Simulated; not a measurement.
# Rb2GaIrC6N6: one candidate of a structure search, part 3 of 4

Aim: relax a trial structure of Rb2GaIrC6N6 and see where it ends.

DFT PBE, scalar-relativistic, plane waves, PAW.

### 4 Full relaxation

The end of the coarse run is made exact in the group found at a tolerance of 0.06 Å and reduced to its primitive cell. The moments had died out, so spin is switched off.

input.yaml

```yaml
crystal:
  lattice:
    - [0.0, 5.2810328968, 5.2810328968]
    - [5.2810328968, 0.0, 5.2810328968]
    - [5.2810328968, 5.2810328968, 0.0]
  atoms:
    - { symbol: Rb, position: [0.25, 0.25, 0.25] }
    - { symbol: Rb, position: [0.75, 0.75, 0.75] }
    - { symbol: Ga, position: [0.0, 0.0, 0.0] }
    - { symbol: Ir, position: [0.5, 0.5, 0.5] }
    - { symbol: C, position: [0.8000835421, 0.1999164579, 0.1999164579] }
    - { symbol: C, position: [0.1999164579, 0.8000835421, 0.1999164579] }
    - { symbol: C, position: [0.1999164579, 0.1999164579, 0.8000835421] }
    - { symbol: C, position: [0.1999164579, 0.8000835421, 0.8000835421] }
    - { symbol: C, position: [0.8000835421, 0.1999164579, 0.8000835421] }
    - { symbol: C, position: [0.8000835421, 0.8000835421, 0.1999164579] }
    - { symbol: "N", position: [0.6874335967, 0.3125664033, 0.3125664033] }
    - { symbol: "N", position: [0.3125664033, 0.6874335967, 0.3125664033] }
    - { symbol: "N", position: [0.3125664033, 0.3125664033, 0.6874335967] }
    - { symbol: "N", position: [0.3125664033, 0.6874335967, 0.6874335967] }
    - { symbol: "N", position: [0.6874335967, 0.3125664033, 0.6874335967] }
    - { symbol: "N", position: [0.6874335967, 0.6874335967, 0.3125664033] }
basis:
  ecutwfc: 420
kpoints:
  mp_grid: { grid: [6, 6, 6] }
hamiltonian:
  xc: pbe
scf:
  occupations: { method: gaussian, width: 0.1 }
output:
  forces: true
  stress: true
  eigenvalues: true
relax:
  adjacent_minimum: "off"
  f_tol: 0.01
  max_steps: 80
  cell: { stress_tol: 0.05 }
```

The run is started by

```console
$ dft run input.yaml --threads 1 --pin off --max-ram 2560MiB --backend cpu --events-out ev --progress --plain --runs-dir out
```

What it wrote:

```text
Warning: RAYON_NUM_THREADS=1 ignored (pool sized by the plan → 1); use --threads N
Engine: dft, aarch64-unknown-linux-gnu
Pseudopotentials: kind: paw
Pseudopotential: Rb, paw, valence charge 9, recommended cutoff 420 eV (normal), Rb.paw
Pseudopotential: Ga, paw, valence charge 13, recommended cutoff 420 eV (normal), Ga.paw
Pseudopotential: Ir, paw, valence charge 17, recommended cutoff 420 eV (normal), Ir.paw
Pseudopotential: C, paw, valence charge 4, recommended cutoff 420 eV (normal), C.paw
Pseudopotential: N, paw, valence charge 5, recommended cutoff 420 eV (normal), N.paw
Functional definition: PBE
  parameter kappa = 0.804
  parameter beta = 0.06672455060314922
  exchange = pbe_x(kappa = kappa, mu = beta*pi^2/3)
  correlation = pbe_c(beta = beta)
Crystal: 16 atoms, lattice volume = 294.569 Å³
Basis set: ecut = 420 eV, 5769 PW (Γ), exchange–correlation on 100×100×100 points (8 copies of the dense FFT grid, shifted against one another)
Bands: 67, of which v1, the nominal top of the filled ones, is band 51 counted from 1 (50 counted from 0)
Symmetry: 48 space group operations
Space group: Fm-3m (ITA 225), of the structure as read, at distance tolerance 6.7e-5 Å
k-points: 16 of 216
Non-local potential: Rb, projectors of the file, l = 0: 3, l = 1: 2, l = 2: 2
Non-local potential: Ga, projectors of the file, l = 0: 2, l = 1: 2, l = 2: 3, l = 3: 1
Non-local potential: Ir, projectors of the file, l = 0: 3, l = 1: 2, l = 2: 2, l = 3: 1
Non-local potential: C, projectors of the file, l = 0: 2, l = 1: 2, l = 2: 1
Non-local potential: N, projectors of the file, l = 0: 2, l = 1: 2, l = 2: 1
PAW form: soft (Blöchl's): semilocal exchange-correlation on the pseudo side does not see the compensation charge
PAW one-centre angular grid: Rb, 110 points (default); XC on 64 Gauss nodes
PAW one-centre angular grid: Ga, 590 points (default); XC on 64 Gauss nodes
PAW one-centre angular grid: Ir, 590 points (default); XC on 64 Gauss nodes
PAW one-centre angular grid: C, 110 points (default); XC on 64 Gauss nodes
PAW one-centre angular grid: N, 110 points (default); XC on 64 Gauss nodes
Initial density: superposition of atomic densities (neutral atoms: chi_scale 0, normalization atom), corrected by the library's trained network
Initial wavefunctions: pseudopotential atomic-orbital guess
Functional: x = pbe(κ = 0.804, μ = 0.2195149727645171), c = pbe(β = 0.06672455060314922)
SCF iter   1: F=—  HF=-26056.915549 eV  |F-HF|=—  |Δ(HF+E_count)|=         —  Δρ=9.09e-3  dr2=5.16e-1  ethr=1.77e-3  ⟨swp⟩=8.4  Hψ=5183  notcnv=0
preconditioner: auto → LDOS  [metal: Δε(μ)=0.023 eV  Ē_g=12.708 eV  σ=0.100 eV  W_gap=0.13  n_scr=58 (ndim 8)  ℏωp=20.5 eV  f_vac=0.135  D(μ)=11.61/eV (n_scr^D=112)  β→1.0]
SCF iter   2: F=—  HF=-26056.861303 eV  |F-HF|=—  |Δ(HF+E_count)|=   5.42e-2  Δρ=5.63e-3  dr2=9.94e-2  ethr=5.06e-4  ⟨swp⟩=2.4  Hψ=2210  notcnv=0  defer=88
SCF iter   3: F=—  HF=-26056.848901 eV  |F-HF|=—  |Δ(HF+E_count)|=   1.24e-2  Δρ=1.94e-3  dr2=3.31e-2  ethr=9.75e-5  ⟨swp⟩=2.0  Hψ=1916  notcnv=0  defer=88
SCF iter   4: F=—  HF=-26056.846545 eV  |F-HF|=—  |Δ(HF+E_count)|=   2.36e-3  Δρ=8.66e-4  dr2=9.38e-3  ethr=3.25e-5  ⟨swp⟩=2.0  Hψ=1510  notcnv=0  defer=88
SCF iter   5: F=—  HF=-26056.846705 eV  |F-HF|=—  |Δ(HF+E_count)|=   1.60e-4  Δρ=7.89e-4  dr2=2.27e-3  ethr=9.19e-6  ⟨swp⟩=2.0  Hψ=1596  notcnv=0  defer=88
SCF iter   6: F=—  HF=-26056.845625 eV  |F-HF|=—  |Δ(HF+E_count)|=   1.08e-3  Δρ=2.31e-4  dr2=2.10e-4  ethr=2.22e-6  ⟨swp⟩=2.0  Hψ=1691  notcnv=0  defer=85
SCF iter   7: F=—  HF=-26056.845635 eV  |F-HF|=—  |Δ(HF+E_count)|=   1.03e-5  Δρ=5.07e-5  dr2=1.12e-5  ethr=2.06e-7  ⟨swp⟩=2.0  Hψ=1510  notcnv=0  defer=80
SCF iter   8: F=—  HF=-26056.845565 eV  |F-HF|=—  |Δ(HF+E_count)|=   7.00e-5  Δρ=2.17e-5  dr2=2.82e-6  ethr=1.10e-8  ⟨swp⟩=2.0  Hψ=1460  notcnv=0  defer=86
SCF iter   9: F=—  HF=-26056.845566 eV  |F-HF|=—  |Δ(HF+E_count)|=   7.33e-7  Δρ=5.28e-6  dr2=1.14e-7  ethr=2.77e-9  ⟨swp⟩=2.2  Hψ=1520  notcnv=0  defer=86
SCF iter  10: F=-26056.845566 eV  HF=-26056.845566 eV  |F-HF|=5.46e-9  |Δ(HF+E_count)|=   1.27e-7  Δρ=2.02e-6  dr2=1.52e-8  ethr=9.80e-11  ⟨swp⟩=11.4  Hψ=5186  notcnv=0
SCF 1 converged in 10 iterations: F = -26056.845566 eV  dr2 = 1.52e-8
relax step   1: F+E_penalty+E_count = -26056.84556615 eV  Δ(F+E_penalty+E_count) = +0.000e0 eV  max|allowed force component| = 9.197e-2 eV/Å  Δτ_max = 0.0000 Å  P = +0.054 GPa  Ω = 294.569 Å³  (10 SCF iters, dr2 threshold 1.00e-7 eV, accepted)
Crystal: 16 atoms, lattice volume = 295.015 Å³
Initial density: handed on by an earlier stage of this run
Initial wavefunctions: those handed on with the density
iter 1 solved again at ethr=3.45e-7 eV; its pass at ethr=3.10e-3 eV (dr2=3.52e-4 eV) is discarded
SCF iter   1: F=—  HF=-26056.845250 eV  |F-HF|=—  |Δ(HF+E_count)|=         —  Δρ=2.95e-4  dr2=3.05e-4  ethr=3.45e-7  ⟨swp⟩=2.0  Hψ=4075  notcnv=0
preconditioner: auto → LDOS  [metal: Δε(μ)=0.028 eV  Ē_g=12.709 eV  σ=0.100 eV  W_gap=0.15  n_scr=58 (ndim 8)  ℏωp=20.5 eV  f_vac=0.143  D(μ)=11.95/eV (n_scr^D=112)  β→1.0]
SCF iter   2: F=—  HF=-26056.845249 eV  |F-HF|=—  |Δ(HF+E_count)|=   6.81e-7  Δρ=1.00e-4  dr2=2.96e-5  ethr=2.99e-7  ⟨swp⟩=2.4  Hψ=1693  notcnv=0
SCF iter   3: F=—  HF=-26056.845248 eV  |F-HF|=—  |Δ(HF+E_count)|=   1.11e-6  Δρ=5.39e-5  dr2=2.07e-5  ethr=2.90e-8  ⟨swp⟩=2.0  Hψ=1881  notcnv=0
SCF iter   4: F=—  HF=-26056.845247 eV  |F-HF|=—  |Δ(HF+E_count)|=   1.77e-6  Δρ=2.64e-5  dr2=6.22e-6  ethr=2.03e-8  ⟨swp⟩=2.0  Hψ=1284  notcnv=0
SCF iter   5: F=—  HF=-26056.845246 eV  |F-HF|=—  |Δ(HF+E_count)|=   1.66e-7  Δρ=1.64e-5  dr2=1.17e-6  ethr=6.10e-9  ⟨swp⟩=2.0  Hψ=1687  notcnv=0
SCF iter   6: F=-26056.845246 eV  HF=-26056.845246 eV  |F-HF|=2.59e-8  |Δ(HF+E_count)|=   3.93e-7  Δρ=5.27e-6  dr2=1.30e-7  ethr=5.18e-10  ⟨swp⟩=6.9  Hψ=4445  notcnv=0
SCF 2 converged in 6 iterations: F = -26056.845246 eV  dr2 = 1.30e-7
relax step   2: F+E_penalty+E_count = -26056.84524594 eV  Δ(F+E_penalty+E_count) = +3.202e-4 eV  max|allowed force component| = 2.556e-2 eV/Å  Δτ_max = 0.0015 Å  P = +0.023 GPa  Ω = 295.015 Å³  energy of the carried Pulay correction = -8.585e-4 eV  (6 SCF iters, dr2 threshold 5.29e-7 eV, accepted)
Crystal: 16 atoms, lattice volume = 295.244 Å³
iter 1 solved again at ethr=1.07e-7 eV; its pass at ethr=3.10e-3 eV (dr2=1.09e-4 eV) is discarded
SCF iter   1: F=—  HF=-26056.844966 eV  |F-HF|=—  |Δ(HF+E_count)|=         —  Δρ=1.64e-4  dr2=9.17e-5  ethr=1.07e-7  ⟨swp⟩=2.1  Hψ=4102  notcnv=0
preconditioner: auto → LDOS  [metal: Δε(μ)=0.028 eV  Ē_g=12.709 eV  σ=0.100 eV  W_gap=0.15  n_scr=58 (ndim 8)  ℏωp=20.5 eV  f_vac=0.143  D(μ)=11.93/eV (n_scr^D=112)  β→1.0]
SCF iter   2: F=—  HF=-26056.844998 eV  |F-HF|=—  |Δ(HF+E_count)|=   3.21e-5  Δρ=5.43e-5  dr2=8.45e-6  ethr=8.99e-8  ⟨swp⟩=2.1  Hψ=1533  notcnv=0
SCF iter   3: F=—  HF=-26056.844867 eV  |F-HF|=—  |Δ(HF+E_count)|=   1.31e-4  Δρ=2.96e-5  dr2=6.13e-6  ethr=8.29e-9  ⟨swp⟩=2.0  Hψ=1875  notcnv=0
SCF iter   4: F=—  HF=-26056.844867 eV  |F-HF|=—  |Δ(HF+E_count)|=   4.80e-7  Δρ=1.57e-5  dr2=2.10e-6  ethr=6.01e-9  ⟨swp⟩=2.0  Hψ=1254  notcnv=0
SCF iter   5: F=—  HF=-26056.844867 eV  |F-HF|=—  |Δ(HF+E_count)|=   1.03e-7  Δρ=8.59e-6  dr2=3.74e-7  ethr=2.06e-9  ⟨swp⟩=2.0  Hψ=1684  notcnv=0
SCF iter   6: F=-26056.844867 eV  HF=-26056.844867 eV  |F-HF|=5.67e-9  |Δ(HF+E_count)|=   1.17e-7  Δρ=2.46e-6  dr2=3.03e-8  ethr=4.00e-11  ⟨swp⟩=4.2  Hψ=4324  notcnv=0
SCF 3 converged in 6 iterations: F = -26056.844867 eV  dr2 = 3.03e-8
relax step   3: F+E_penalty+E_count = -26056.84486659 eV  Δ(F+E_penalty+E_count) = +3.794e-4 eV  max|allowed force component| = 1.144e-3 eV/Å  Δτ_max = 0.0008 Å  P = -0.001 GPa  Ω = 295.244 Å³  energy of the carried Pulay correction = -1.298e-3 eV  (6 SCF iters, dr2 threshold 4.08e-8 eV, accepted)
Initial wavefunctions: pseudopotential atomic-orbital guess (no wavefunctions were taken with the density)
iter 1 solved again at ethr=7.34e-8 eV; its pass at ethr=3.10e-3 eV (dr2=7.49e-5 eV) is discarded
SCF iter   1: F=—  HF=-26056.846324 eV  |F-HF|=—  |Δ(HF+E_count)|=         —  Δρ=1.13e-5  dr2=1.02e-7  ethr=7.34e-8  ⟨swp⟩=4.3  Hψ=8206  notcnv=0
preconditioner: auto → LDOS  [metal: Δε(μ)=0.028 eV  Ē_g=12.710 eV  σ=0.100 eV  W_gap=0.15  n_scr=58 (ndim 8)  ℏωp=20.5 eV  f_vac=0.143  D(μ)=11.93/eV (n_scr^D=112)  β→1.0]
SCF iter   2: F=—  HF=-26056.846253 eV  |F-HF|=—  |Δ(HF+E_count)|=   7.12e-5  Δρ=2.03e-6  dr2=8.91e-9  ethr=9.96e-11  ⟨swp⟩=3.0  Hψ=2498  notcnv=0
SCF iter   3: F=—  HF=-26056.846253 eV  |F-HF|=—  |Δ(HF+E_count)|=   3.45e-9  Δρ=1.12e-6  dr2=5.11e-9  ethr=8.73e-12  ⟨swp⟩=2.0  Hψ=1750  notcnv=0
SCF iter   4: F=—  HF=-26056.846253 eV  |F-HF|=—  |Δ(HF+E_count)|=   1.35e-9  Δρ=5.19e-7  dr2=1.95e-9  ethr=5.01e-12  ⟨swp⟩=2.0  Hψ=1685  notcnv=0
SCF iter   5: F=—  HF=-26056.846253 eV  |F-HF|=—  |Δ(HF+E_count)|=  7.28e-12  Δρ=2.99e-7  dr2=6.43e-10  ethr=1.92e-12  ⟨swp⟩=2.0  Hψ=1567  notcnv=0
SCF iter   6: F=-26056.846253 eV  HF=-26056.846253 eV  |F-HF|=2.18e-11  |Δ(HF+E_count)|=  1.46e-11  Δρ=8.79e-8  dr2=4.65e-11  ethr=1.00e-12  ⟨swp⟩=6.7  Hψ=4603  notcnv=0
SCF 4 converged in 6 iterations: F = -26056.846253 eV  dr2 = 4.65e-11
relax step   4: F+E_penalty+E_count = -26056.84625322 eV  Δ(F+E_penalty+E_count) = -1.387e-3 eV  max|allowed force component| = 1.199e-3 eV/Å  Δτ_max = 0.0000 Å  P = +0.005 GPa  Ω = 295.244 Å³  stress off target by 5.44e-3 GPa  SCF on the basis re-selected at this cell (its energy is not comparable with the rows above)  (6 SCF iters)
basis re-selected at this cell: Δ(F+E_penalty+E_count) = -1.387e-3 eV, ΔP = +0.006 GPa vs the last step (what re-selecting the basis moved, of the pressure what is left beyond the Pulay correction that the steps carried, after the strain that the cell walked since its last selection, with what the two solves' SCF thresholds leave and, on support functions, any second-order correction that the steps lacked; it is no measure of the basis error at this ecutwfc). This SCF's stress stands 5.44e-3 GPa from its target on what of the cell is left free (relax.cell.stress_tol is 5.00e-2 GPa) and its largest allowed force component is 1.20e-3 eV/Å (relax.f_tol is 1.00e-2 eV/Å): within both
SCF converged after 6 iterations
Free energy (F): -26056.846253 eV
Harris-Foulkes:  -26056.846253 eV  (|F-HF|=2.18e-11)
Internal energy: -26056.786607 eV  (E = F + TS)
E sigma→0 (E₀):  -26056.816430 eV
Entropy (-TS):   -0.059646 eV (-3.728 meV/atom)
Fermi energy:    6.875896 eV
--- Per-component energies (eV) ---
  E_band       = -936.190049
  E_kinetic    = 2411.255247
  E_local      = -10309.387702  (includes V_loc(G=0)·N_el)
  E_nonlocal   = 1299.380847
  E_hartree    = 3984.312171
  E_xc         = -1226.766623
  E_vxc        = -1419.473873  (∫ρ·V_xc dr)
  E_paw        = -17816.219107  (= ΣΔE_a)
  E_vpaw       = -886.589232  (= ΣTr[D̂ρ^β])
  E_aug_tail   = 0.000589  (compensation charges beyond the density's cutoff)
  E_ewald      = -4399.362028
  E_smearing   = -0.059646  (= −TS)
  E_closure    = 0.000000  (closes the sum)
  Σ components = -26056.846253   (vs F -26056.846253, Δ=0.00e0)
--- Forces (eV/Å), atoms counted from 1 ---
  atom   1  Rb     0.00000000     0.00000000    -0.00000000
  atom   2  Rb     0.00000000    -0.00000000    -0.00000000
  atom   3  Ga     0.00000000    -0.00000000     0.00000000
  atom   4  Ir    -0.00000000     0.00000000    -0.00000000
  atom   5  C      0.00040624     0.00000000    -0.00000000
  atom   6  C      0.00000000     0.00040624    -0.00000000
  atom   7  C      0.00000000    -0.00000000     0.00040624
  atom   8  C     -0.00040624    -0.00000000     0.00000000
  atom   9  C      0.00000000    -0.00040624     0.00000000
  atom  10  C     -0.00000000     0.00000000    -0.00040624
  atom  11  N     -0.00119883     0.00000000    -0.00000000
  atom  12  N     -0.00000000    -0.00119883    -0.00000000
  atom  13  N     -0.00000000     0.00000000    -0.00119883
  atom  14  N      0.00119883     0.00000000    -0.00000000
  atom  15  N      0.00000000     0.00119883     0.00000000
  atom  16  N      0.00000000     0.00000000     0.00119883
  max |Σ_I F_I| component: 6.64e-17 eV/Å
--- Stress (GPa, compression-positive) ---
        0.005440       0.000000      -0.000000
        0.000000       0.005440       0.000000
       -0.000000       0.000000       0.005440
  P = ⅓ Tr σ = 0.0054 GPa (0.054 kbar)
--- Band table (eV; the first three rows and the last of 16) ---
  k-point 0: bands = ["-89.2593", "-46.1283", "-46.1283", "-46.1283", "-22.8546", "-22.8524", "-14.1716", "-13.7873", "-13.7873", "-13.7639", "-13.7639", "-13.7639", "-9.8992", "-9.8992", "-9.7037", "-9.7037", "-9.7037", "-6.9438", "-6.9438", "-6.9438", "-6.9166", "-6.9166", "-6.9166", "-6.4780", "-5.2962", "-5.2962", "-4.2935", "-3.6625", "-3.6625", "-3.6625", "-1.8429", "-1.8429", "-1.8429", "-0.7478", "-0.7478", "-0.7478", "0.0752", "0.0752", "0.0752", "0.1234", "0.1234", "0.1234", "0.7151", "0.7151", "0.7151", "1.3494", "1.3494", "2.1104", "2.1104", "2.1104", "6.5846", "7.4597", "7.4597", "7.4597", "7.5525", "7.5525", "7.5525", "7.6945", "7.6945", "8.4728", "8.4728", "8.4728", "9.2905", "9.3207", "9.3207", "9.9888", "9.9888"]
  k-point 1: bands = ["-89.2593", "-46.1283", "-46.1283", "-46.1283", "-22.8544", "-22.8526", "-14.1624", "-13.7926", "-13.7926", "-13.7762", "-13.7587", "-13.7587", "-9.8988", "-9.8988", "-9.7037", "-9.7037", "-9.7036", "-6.9407", "-6.9407", "-6.9378", "-6.9173", "-6.9173", "-6.9153", "-6.3996", "-5.3246", "-5.3246", "-4.6498", "-3.5740", "-3.5740", "-3.3079", "-1.8613", "-1.8292", "-1.8292", "-0.9082", "-0.9082", "-0.8052", "-0.0245", "0.0056", "0.0056", "0.1060", "0.1060", "0.1526", "0.6777", "0.7133", "0.7133", "1.4721", "1.4721", "2.2114", "2.2151", "2.2151", "6.7736", "7.0521", "7.1992", "7.1992", "7.5772", "7.5772", "7.8522", "7.8522", "7.9088", "8.5655", "8.5826", "8.5826", "9.3538", "9.4359", "9.4359", "9.8044", "9.8044"]
  k-point 2: bands = ["-89.2593", "-46.1283", "-46.1283", "-46.1283", "-22.8540", "-22.8529", "-14.1418", "-13.8029", "-13.8000", "-13.8000", "-13.7514", "-13.7514", "-9.8980", "-9.8980", "-9.7036", "-9.7036", "-9.7035", "-6.9335", "-6.9335", "-6.9255", "-6.9197", "-6.9197", "-6.9124", "-6.1878", "-5.3766", "-5.3766", "-5.1484", "-3.3814", "-3.3814", "-2.8209", "-1.9303", "-1.8146", "-1.8146", "-1.1918", "-1.1918", "-0.9283", "-0.2167", "-0.1735", "-0.1735", "0.1310", "0.1310", "0.2282", "0.5864", "0.6827", "0.6827", "1.7007", "1.7007", "2.4099", "2.4113", "2.4113", "6.6779", "6.9014", "6.9014", "7.2712", "7.5033", "7.5033", "8.1554", "8.1850", "8.1850", "8.7514", "8.7514", "8.8083", "9.0829", "9.3705", "9.3705", "9.6453", "9.7580"]
  k-point 15: bands = ["-89.2593", "-46.1283", "-46.1283", "-46.1283", "-22.8536", "-22.8533", "-14.1216", "-13.8445", "-13.7948", "-13.7667", "-13.7667", "-13.7594", "-9.9021", "-9.8985", "-9.7035", "-9.7035", "-9.7035", "-6.9373", "-6.9289", "-6.9268", "-6.9142", "-6.9062", "-6.9027", "-6.0258", "-5.8157", "-5.3443", "-4.4810", "-3.5977", "-3.5660", "-3.1110", "-1.8880", "-1.8007", "-1.6886", "-1.3413", "-1.2494", "-1.1083", "-0.0742", "-0.0642", "-0.0237", "0.1454", "0.2504", "0.3612", "0.3760", "0.6729", "0.7198", "1.4428", "1.6111", "2.2714", "2.5903", "2.7067", "7.0134", "7.1131", "7.2102", "7.3377", "7.5406", "7.7596", "7.8754", "8.0373", "8.0589", "8.4832", "8.5740", "8.6154", "8.7103", "9.2864", "9.6295", "9.7254", "9.7742"]
--- Relaxed structure (3 steps of the walk, 3 accepted, 1 SCFs on fresh bases) ---
  F+E_penalty+E_count = -26056.84625322 eV   max|allowed force component| = 1.199e-3 eV/Å   (the final SCF, on the basis selected at the relaxed cell)
  cell:  # Å, volume = 295.2442 Å³
    - [1.0691058840368783e-50, 5.2850665229388225, 5.2850665229388225]
    - [5.2850665229388225, -1.019074406579118e-34, 5.2850665229388225]
    - [5.2850665229388225, 5.2850665229388225, 0.0]
  atoms:
    - { symbol: Rb, position: [0.25, 0.25, 0.25] }
    - { symbol: Rb, position: [0.7500000000000001, 0.7500000000000001, 0.7500000000000001] }
    - { symbol: Ga, position: [-9.623491810863978e-21, -6.415661207242506e-22, 3.849396724345599e-21] }
    - { symbol: Ir, position: [0.5, 0.5, 0.5] }
    - { symbol: C, position: [0.7998688244698354, 0.2001311755301648, 0.2001311755301648] }
    - { symbol: C, position: [0.2001311755301648, 0.7998688244698354, 0.2001311755301648] }
    - { symbol: C, position: [0.2001311755301648, 0.2001311755301648, 0.7998688244698354] }
    - { symbol: C, position: [0.2001311755301649, 0.7998688244698353, 0.7998688244698354] }
    - { symbol: C, position: [0.7998688244698353, 0.2001311755301649, 0.7998688244698354] }
    - { symbol: C, position: [0.7998688244698353, 0.7998688244698353, 0.2001311755301649] }
    - { symbol: N, position: [0.6873734990664178, 0.3126265009335823, 0.31262650093358224] }
    - { symbol: N, position: [0.3126265009335823, 0.6873734990664178, 0.31262650093358224] }
    - { symbol: N, position: [0.3126265009335823, 0.3126265009335823, 0.6873734990664178] }
    - { symbol: N, position: [0.31262650093358224, 0.6873734990664178, 0.6873734990664178] }
    - { symbol: N, position: [0.6873734990664178, 0.31262650093358224, 0.6873734990664178] }
    - { symbol: N, position: [0.6873734990664178, 0.6873734990664178, 0.31262650093358224] }
```

Wall time 3 min (1 thread of Arm Neoverse N1, shared host); peak memory 0.75 GiB.

Step by step:

| step | E - E(step 1) (eV/cell) | largest force component (eV/Å) | pressure (GPa) | volume (Å³) |
| --- | --- | --- | --- | --- |
| 1 | 0.0000 | 0.0920 | 0.05 | 294.57 |
| 2 | 0.0003 | 0.0256 | 0.02 | 295.02 |
| 3 | 0.0007 | 0.0011 | 0.00 | 295.24 |
| 4 | -0.0007 | 0.0012 | 0.01 | 295.24 |

Step 1 is the start. Step 4 repeats the geometry before it on a plane-wave basis chosen anew for that cell, so its energy need not be comparable with the rows above.

|  | before | after | change |
| --- | --- | --- | --- |
| a (Å) | 7.469 | 7.474 | +0.1 % |
| b (Å) | 7.469 | 7.474 | +0.1 % |
| c (Å) | 7.469 | 7.474 | +0.1 % |
| volume (Å³/atom) | 18.41 | 18.45 | +0.2 % |
| shortest distance (Å) | 1.190 | 1.189 | -0.1 % |
| space group (0.01 Å) | Fm-3m | Fm-3m | same |

Forces and stress were held to the start's 48 operations: a distortion of lower symmetry was not tested.

(Continued in part 4 of 4.)
